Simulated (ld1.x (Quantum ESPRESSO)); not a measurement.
**Pseudopotential generation for Er: ultrasoft, PBE**

Do these settings give a usable potential? It is generated, then checked for transferability, scattering, ghosts and hardness.

The numbers are computed with ld1.x (Quantum ESPRESSO) 7.5 (PBE, scalar-relativistic, spin-unpolarised reference atom).

## 1. The design

Typed settings, in words:

```
element                 : erbium (Er, Z = 68)
type                    : ultrasoft
frozen core             : [Kr] 4d10
valence charge          : 22
reference configuration : 4f12 5s2 5p6 5d0 6s2 6p0
partial waves           : 5s (bound): rcut 1.60, rcutus 1.65 bohr; 6s (bound): rcut 1.60, rcutus 1.65 bohr; 5p (bound): rcut 2.00, rcutus 2.25 bohr; 6p (bound, empty): rcut 2.00, rcutus 2.25 bohr; 5d (bound, empty): rcut 2.20, rcutus 2.65 bohr; 5d channel at 5.1 Ry: rcut 2.20, rcutus 2.65 bohr; 4f (bound): rcut 0.90, rcutus 1.05 bohr; 4f channel at 0.1 Ry: rcut 0.90, rcutus 1.05 bohr
local potential         : all-electron potential smoothed inside 0.95 bohr (lloc = -1)
core correction         : not asked for
augmentation charge     : PSQ, inside the norm-conserving radii
```

The outer shells as boxes (Hund's rule for the drawing; the calculation is spin-unpolarised):

```
[Kr] core
4d [↑↓][↑↓][↑↓][↑↓][↑↓]
4f [↑↓][↑↓][↑↓][↑↓][↑↓][↑ ][↑ ]
5s [↑↓]
5p [↑↓][↑↓][↑↓]
5d [  ][  ][  ][  ][  ]
6s [↑↓]
6p [  ][  ][  ]
```

An earlier all-electron run gives the scale for the radii.

All-electron outer shells of the reference configuration (PBE, scalar-relativistic, ld1.x):

| shell | level (eV) | outermost node (bohr) | outermost maximum (bohr) |
| --- | --- | --- | --- |
| 4p | -314.56 | 0.27 | 0.49 |
| 4d | -165.35 | 0.25 | 0.51 |
| 5s | -51.86 | 0.60 | 1.11 |
| 5p | -26.38 | 0.65 | 1.28 |
| 6s | -3.83 | 1.52 | 3.38 |
| 4f | -3.13 | – | 0.51 |
| 6p | -1.13 | 1.87 | 4.74 |
| 5d | -0.91 | 0.73 | 2.10 |

## 2. Generating the potential

Contents of Er.in:

```
 &input
   title='Er', zed=68., rel=1, dft='PBE', iswitch=3,
   config='[Xe] 4f12 5d0 6s2 6p0',
   nld=4, rlderiv=2.90, eminld=-6.0, emaxld=5.0, deld=0.02
 /
 &inputp
   pseudotype=3, tm=.true., lloc=-1, rcloc=0.95,
   nlcc=.false.,
   which_augfun='PSQ', rmatch_augfun_nc=.true.,
   file_pseudopw='Er.UPF', file_wfcaegen='ae.wfc', file_wfcncgen='nc.wfc', file_beta='beta', file_chi='chi', file_wfcusgen='us.wfc'
 /
8
5S  1  0   2.00   0.00  1.60  1.65  0.0
6S  2  0   2.00   0.00  1.60  1.65  0.0
5P  2  1   6.00   0.00  2.00  2.25  0.0
6P  3  1   0.00   0.00  2.00  2.25  0.0
5D  3  2   0.00   0.00  2.20  2.65  0.0
5D  3  2   0.00   5.10  2.20  2.65  0.0
4F  4  3  12.00   0.00  0.90  1.05  0.0
4F  4  3   0.00   0.10  0.90  1.05  0.0
 &test
   configts(1)='4f12 5s2 5p6 5d0 6s2 6p0'
 /
```

On the command line:

```sh
$ ld1.x < Er.in > Er.out
```

What the program wrote to Er.out (without the banner and most projector matrices):

```text
     Program LD1 v.7.5
     --------------------------- All-electron run ----------------------------

     Er
     scalar relativistic calculation

     atomic number is 68.00
     dft =PBE   lsd =0 sic =0 latt =0  beta=0.20 tr2=1.0E-14
     Exchange-correlation= PBE
                           (   1   4   3   4   0   0   0)
     mesh =1267 r(mesh) = 100.03222 a.u. xmin = -7.00 dx = 0.01250
     1 Ry =  13.60569312 eV, c = 137.03599908

     n l     nl                  e(Ry)          e(Ha)          e(eV)
     1 0     1S 1( 2.00)     -4217.1390     -2108.5695    -57377.0984
     2 0     2S 1( 2.00)      -708.4555      -354.2277     -9639.0275
     2 1     2P 1( 6.00)      -626.5417      -313.2708     -8524.5339
     3 0     3S 1( 2.00)      -158.7371       -79.3686     -2159.7284
     3 1     3P 1( 6.00)      -133.8243       -66.9122     -1820.7729
     4 0     4S 1( 2.00)       -31.3107       -15.6554      -426.0042
     4 1     4P 1( 6.00)       -23.1195       -11.5597      -314.5563
     3 2     3D 1(10.00)      -102.6649       -51.3324     -1396.8267
     5 0     5S 1( 2.00)        -3.8116        -1.9058       -51.8596
     5 1     5P 1( 6.00)        -1.9391        -0.9695       -26.3823
     4 2     4D 1(10.00)       -12.1529        -6.0764      -165.3484
     4 3     4F 1(12.00)        -0.2304        -0.1152        -3.1351
     5 2     5D 1( 0.00)        -0.0672        -0.0336        -0.9139
     6 0     6S 1( 2.00)        -0.2816        -0.1408        -3.8307
     6 1     6P 1( 0.00)        -0.0833        -0.0416        -1.1331

     final scf error:  7.5E-15 reached in  36 iterations

     Etot =  -26172.745710 Ry,  -13086.372855 Ha, -356098.346315 eV

     Ekin =   28379.594836 Ry,   14189.797418 Ha,  386124.058287 eV
     Encl =  -64237.700355 Ry,  -32118.850178 Ha, -873998.437961 eV
     Eh   =   10240.621545 Ry,    5120.310772 Ha,  139330.754124 eV
     Exc  =    -555.261735 Ry,    -277.630867 Ha,   -7554.720765 eV

     normalization and overlap integrals

     s(1S/1S) =  1.000000  <r> =   0.0204  <r2> =    0.0006  r(max) =   0.0128
     s(2S/2S) =  1.000000  <r> =   0.0865  <r2> =    0.0088  r(max) =   0.0728
     s(2P/2P) =  1.000000  <r> =   0.0767  <r2> =    0.0072  r(max) =   0.0596
     s(3S/3S) =  1.000000  <r> =   0.2253  <r2> =    0.0580  r(max) =   0.2081
     s(3P/3P) =  1.000000  <r> =   0.2245  <r2> =    0.0584  r(max) =   0.2030
     s(4S/4S) =  1.000000  <r> =   0.5081  <r2> =    0.2915  r(max) =   0.4750
     s(4P/4P) =  1.000000  <r> =   0.5390  <r2> =    0.3307  r(max) =   0.4931
     s(3D/3D) =  1.000000  <r> =   0.2038  <r2> =    0.0487  r(max) =   0.1662
     s(5S/5S) =  1.000000  <r> =   1.2532  <r2> =    1.7706  r(max) =   1.1113
     s(5P/5P) =  1.000000  <r> =   1.4970  <r2> =    2.5602  r(max) =   1.2751
     s(4D/4D) =  1.000000  <r> =   0.5837  <r2> =    0.3958  r(max) =   0.5120
     s(4F/4F) =  1.000000  <r> =   0.8327  <r2> =    0.9773  r(max) =   0.5120
     s(5D/5D) =  1.000000  <r> =   3.6848  <r2> =   17.9426  r(max) =   2.1022
     s(6S/6S) =  1.000000  <r> =   4.0183  <r2> =   18.4506  r(max) =   3.3804
     s(6P/6P) =  1.000000  <r> =   5.8984  <r2> =   40.3831  r(max) =   4.7374

     ------------------------ End of All-electron run ------------------------

     --------------------- Generating US pseudopotential ---------------------

      Generating local potential from pseudized AE potential:
      Matching radius rcloc =   0.9500

      Local pseudo, rcloc= 0.956 Estimated cut-off energy=    27.17 Ry
      Wfc-us  5S rcutus= 1.658  Estimated cut-off energy=    18.94 Ry
      Wfc-us  6S rcutus= 1.658  Estimated cut-off energy=    33.79 Ry
      Wfc-us  5P rcutus= 2.238  Estimated cut-off energy=    16.82 Ry
      Wfc-us  6P rcutus= 2.238  Estimated cut-off energy=    30.39 Ry
      Wfc-us  5D rcutus= 2.666  Estimated cut-off energy=    15.78 Ry
      Wfc-us  5D rcutus= 2.666  Estimated cut-off energy=    17.78 Ry
      Wfc-us  4F rcutus= 1.057  Estimated cut-off energy=   141.13 Ry
      Wfc-us  4F rcutus= 1.057  Estimated cut-off energy=   143.58 Ry

     Q pseudized with Bessel functions
     Expected ecutrho=     718.8241 due to l1=  3   l2=  3

     ------------------- End of pseudopotential generation -------------------

     [... the all-electron block is printed once more ...]


     Computing logarithmic derivative in   2.89146
     Computing logarithmic derivative in   2.89146
     Computing the partial wave expansion
     R is outside the sphere for l=    0 j= 0.00
     R is outside the sphere for l=    0 j= 0.00
     R is outside the sphere for l=    1 j= 0.00
     R is outside the sphere for l=    1 j= 0.00
     R is outside the sphere for l=    2 j= 0.00
     R is outside the sphere for l=    2 j= 0.00
     R is outside the sphere for l=    3 j= 0.00
     R is outside the sphere for l=    3 j= 0.00

     ---------------------- Testing the pseudopotential ----------------------

     Er
     scalar relativistic calculation

     atomic number is 68.00   valence charge is 22.00
     dft =PBE   lsd =0 sic =0 latt =0  beta=0.20 tr2=1.0E-14
     mesh =1267 r(mesh) = 100.03222 xmin = -7.00 dx = 0.01250

     n l     nl             e AE (Ry)        e PS (Ry)    De AE-PS (Ry)
     4 3     4F   1(12.00)       -0.23043       -0.23038       -0.00005
     1 0     5S   1( 2.00)       -3.81161       -3.81157       -0.00004
     2 1     5P   1( 6.00)       -1.93906       -1.93903       -0.00003
     3 2     5D   1( 0.00)       -0.06717       -0.06716       -0.00001
     2 0     6S   1( 2.00)       -0.28155       -0.28154       -0.00001
     3 1     6P   1( 0.00)       -0.08328       -0.08328       -0.00000

     eps = 3.5E-15  iter = 13

     Etot =  -26172.745710 Ry,  -13086.372855 Ha, -356098.346315 eV
     Etotps =  -384.752539 Ry,    -192.376270 Ha,   -5234.824978 eV

     Ekin =     161.751153 Ry,      80.875577 Ha,    2200.736554 eV
     Encl =   -1092.203104 Ry,    -546.101552 Ha,  -14860.180256 eV
     Ehrt =     373.308208 Ry,     186.654104 Ha,    5079.116916 eV
     Ecxc =     -36.305853 Ry,     -18.152927 Ha,    -493.966297 eV
     Epseu=     208.697056 Ry,     104.348528 Ha,    2839.468105 eV

     ---------------------- End of pseudopotential test ----------------------
```

Wall time 1.8 s (1 thread of Neoverse-V2, shared host). This counts the later configuration tests of the new file too.

All-electron and pseudo partial waves u(r) = r·R(r), from the program's wave files:

```tsv
r (bohr)	6p AE	6p PS
0.132	-0.0536	-0.0127
0.265	0.0091	-0.0488
0.398	0.0949	-0.1014
0.530	0.0647	-0.1600
0.663	-0.0167	-0.2148
0.795	-0.0932	-0.2555
0.928	-0.1451	-0.2764
1.060	-0.1691	-0.2746
1.193	-0.1699	-0.2517
1.325	-0.1532	-0.2126
1.458	-0.1242	-0.1630
1.590	-0.0878	-0.1097
1.723	-0.0469	-0.0567
1.855	-0.0043	-0.0075
1.988	0.0387	0.0382
2.120	0.0805	0.0805
2.252	0.1205	0.1205
2.385	0.1588	0.1588
2.518	0.1945	0.1945
2.650	0.2275	0.2275
2.782	0.2579	0.2579
2.915	0.2860	0.2860
3.048	0.3116	0.3116
3.180	0.3346	0.3346
3.312	0.3552	0.3552
3.445	0.3737	0.3737
```

## 3. Testing the new file in other configurations

Contents of Er.test.in:

```
 &input
   title='Er', zed=68., rel=1, dft='PBE', iswitch=2,
   config='[Xe] 4f12 5d0 6s2 6p0'
 /
 &test
   file_pseudo='Er.UPF', nconf=8,
   configts(1)='4f12 5s2 5p6 5d0 6s2 6p0',
   configts(2)='4f12 5s2 5p6 5d0 6s1 6p0',
   configts(3)='4f12 5s2 5p6 5d0 6s0 6p0',
   configts(4)='4f11 5s2 5p6 5d0 6s0 6p0',
   configts(5)='4f12 5s2 5p5 5d0 6s2 6p0',
   configts(6)='4f13 5s2 5p6 5d0 6s0 6p0',
   configts(7)='4f12 5s2 5p6 5d0 6s0 6p2',
   configts(8)='4f12 5s2 5p6 5d1 6s1 6p0'
 /
```

On the command line:

```sh
$ ld1.x < Er.test.in > Er.test.out
```

Er.test.out, the pseudopotential blocks:

```text
     ---------------------- Testing the pseudopotential ----------------------

     Er
     scalar relativistic calculation

     atomic number is 68.00   valence charge is 22.00
     dft =PBE   lsd =0 sic =0 latt =0  beta=0.20 tr2=1.0E-14
     mesh =1267 r(mesh) = 100.03222 xmin = -7.00 dx = 0.01250

     n l     nl             e AE (Ry)        e PS (Ry)    De AE-PS (Ry)
     4 3     4F   1(12.00)       -0.23043       -0.23038       -0.00005
     1 0     5S   1( 2.00)       -3.81161       -3.81157       -0.00004
     2 1     5P   1( 6.00)       -1.93906       -1.93903       -0.00003
     3 2     5D   1( 0.00)       -0.06717       -0.06716       -0.00001
     2 0     6S   1( 2.00)       -0.28155       -0.28154       -0.00001
     3 1     6P   1( 0.00)       -0.08328       -0.08328       -0.00000

     eps = 3.5E-15  iter = 13

     Etot =  -26172.745710 Ry,  -13086.372855 Ha, -356098.346315 eV
     Etotps =  -384.752539 Ry,    -192.376270 Ha,   -5234.824978 eV

     Ekin =     161.751153 Ry,      80.875577 Ha,    2200.736554 eV
     Encl =   -1092.203104 Ry,    -546.101552 Ha,  -14860.180256 eV
     Ehrt =     373.308208 Ry,     186.654104 Ha,    5079.116916 eV
     Ecxc =     -36.305853 Ry,     -18.152927 Ha,    -493.966297 eV
     Epseu=     208.697056 Ry,     104.348528 Ha,    2839.468105 eV

     ---------------------- End of pseudopotential test ----------------------

     ---------------------- Testing the pseudopotential ----------------------

     Er
     [...]
     n l     nl             e AE (Ry)        e PS (Ry)    De AE-PS (Ry)
     4 3     4F   1(12.00)       -0.71428       -0.71334       -0.00094
     1 0     5S   1( 2.00)       -4.30073       -4.30008       -0.00064
     2 1     5P   1( 6.00)       -2.42710       -2.42635       -0.00074
     3 2     5D   1( 0.00)       -0.48993       -0.48937       -0.00056
     2 0     6S   1( 1.00)       -0.66574       -0.66564       -0.00010
     3 1     6P   1( 0.00)       -0.40271       -0.40249       -0.00022

     eps = 9.0E-15  iter = 12

     Etot =  -26172.276656 Ry,  -13086.138328 Ha, -356091.964506 eV
     Etotps =  -384.283340 Ry,    -192.141670 Ha,   -5228.441199 eV
     dEtot_ae =       0.469054 Ry
     dEtot_ps =       0.469199 Ry,   Delta E=      -0.000145 Ry

     [...]
     ---------------------- End of pseudopotential test ----------------------

     ---------------------- Testing the pseudopotential ----------------------

     Er
     [...]
     n l     nl             e AE (Ry)        e PS (Ry)    De AE-PS (Ry)
     4 3     4F   1(12.00)       -1.28158       -1.28161        0.00003
     1 0     5S   1( 2.00)       -4.87461       -4.87407       -0.00054
     2 1     5P   1( 6.00)       -2.99670       -2.99563       -0.00107
     3 2     5D   1( 0.00)       -0.99065       -0.98940       -0.00124
     2 0     6S   1( 0.00)       -1.09388       -1.09367       -0.00021
     3 1     6P   1( 0.00)       -0.75666       -0.75435       -0.00231

     eps = 3.6E-16  iter = 13

     Etot =  -26171.398004 Ry,  -13085.699002 Ha, -356080.009848 eV
     Etotps =  -383.404489 Ry,    -191.702244 Ha,   -5216.483814 eV
     dEtot_ae =       1.347706 Ry
     dEtot_ps =       1.348051 Ry,   Delta E=      -0.000345 Ry

     [...]
     ---------------------- End of pseudopotential test ----------------------
```

5 tests gave no usable energy difference (4f11 5s2 5p6 5d0 6s0 6p0; 4f12 5s2 5p5 5d0 6s2 6p0; 4f13 5s2 5p6 5d0 6s0 6p0; 4f12 5s2 5p6 5d0 6s0 6p2; others); the test run stopped with "negative rho".

Excitation and ionisation energies from 4f12 5s2 5p6 5d0 6s2 6p0, with the error of the potential.

```csv
valence configuration,charge,ΔE all-electron (eV),error AE − PS (meV)
4f12 5s2 5p6 5d0 6s1 6p0,+1,6.382,-2.0
4f12 5s2 5p6 5d0 6s0 6p0,+2,18.336,-4.7
```

## 4. Logarithmic derivatives

Taken from the files of the generation run. The phase is arctan(r·u′/u) with u = r·R, unwrapped, with energies in Ry. A pole is an energy at which the radial function vanishes at the test radius. The pseudo phase is shifted by a multiple of π to meet the all-electron one at the reference energy. Levels narrower than the energy grid can be missing from the poles. Left out: p, where the overlap operator is not positive , so their phases aren't trusted. The last column is the largest difference on the grid between −1 and +1 Ry.

| channel | radius (bohr) | reference (Ry) | poles AE | poles PS | window around the reference with phases within 0.05 rad (Ry) | largest difference near zero (rad) |
| --- | --- | --- | --- | --- | --- | --- |
| s | 2.89 | -0.28 | -3.78, 2.39 | -3.78, 2.38 | the whole range | 0.000 |
| d | 2.89 | -0.07 | 0.77 | 0.76 | below 2.5 | 0.005 |
| f | 2.89 | -0.23 | -0.20, 3.69 | -0.20, 3.68 | the whole range | 0.000 |

Phases (rad) along the scan:

```tsv
E (Ry)	d AE	d PS	f AE	f PS
-6.00	1.429	1.428	1.438	1.438
-5.48	1.422	1.421	1.433	1.433
-4.96	1.414	1.413	1.426	1.426
-4.44	1.405	1.404	1.419	1.419
-3.92	1.393	1.393	1.411	1.411
-3.40	1.380	1.379	1.402	1.402
-2.88	1.362	1.361	1.390	1.390
-2.36	1.337	1.336	1.376	1.376
-1.84	1.302	1.300	1.358	1.358
-1.32	1.241	1.240	1.333	1.333
-0.80	1.108	1.106	1.293	1.293
-0.28	0.518	0.516	0.920	0.920
0.24	-1.225	-1.227	-1.910	-1.910
0.76	-1.567	-1.571	-2.056	-2.056
1.28	-1.699	-1.707	-2.418	-2.418
1.80	-1.816	-1.830	-3.549	-3.552
2.32	-2.003	-2.036	-4.320	-4.322
2.84	-2.552	-2.663	-4.555	-4.556
3.36	-3.861	-3.930	-4.665	-4.666
3.88	-4.361	-4.373	-4.738	-4.739
4.40	-4.524	-4.526	-4.802	-4.804
4.92	-4.605	-4.605	-4.878	-4.881
```

## 5. Plane-wave convergence, by spherical Bessel functions

This step uses the generator's waves and projectors in a separate script. Basis: spherical Bessel functions vanishing at 20 bohr, q² up to the cutoff; potential fixed at the reference.

No cutoffs are read. The overlap operator is not positive in p (lowest eigenvalue -0.357), so the test is not defined there. Ghost test: ghost state, bound below the all-electron valence or empty levels of the same l: s at -567.9 eV (p not tested).

## 6. Summary of results

| quantity | value |
| --- | --- |
| cutoffs | not determined |
| bound ghosts | s at -567.86 eV |
| largest test error (AE − PS) | -4.7 meV, for 4f12 5s2 5p6 5d0 6s0 6p0 (5 tests unsolved) |
| largest phase difference near zero energy, channels read | 0.005 rad |
| lowest eigenvalue of the overlap (Bessel basis) | -0.357 (p) |
| density cutoff estimated by the generator | 719 Ry |

What this shows: A bound ghost (s) makes it unfit for use: electrons can fall into a state that the atom doesn't have. The overlap operator is not positive definite in p, so a plane-wave run would break down once the basis is large enough. By total energies transferability is very good where solved: the largest error is 4.7 meV on 18.3 eV, for 4f12 5s2 5p6 5d0 6s0 6p0. Atomic tests can pass in spite of a ghost, since they solve only for the levels asked. The test run broke off, so later configurations gave nothing; the verdict rests on few tests. No cutoffs are read. Near zero energy the phases of the channels with partial waves that could be evaluated agree within 0.005 rad. All of this concerns the isolated atom, not yet a solid.
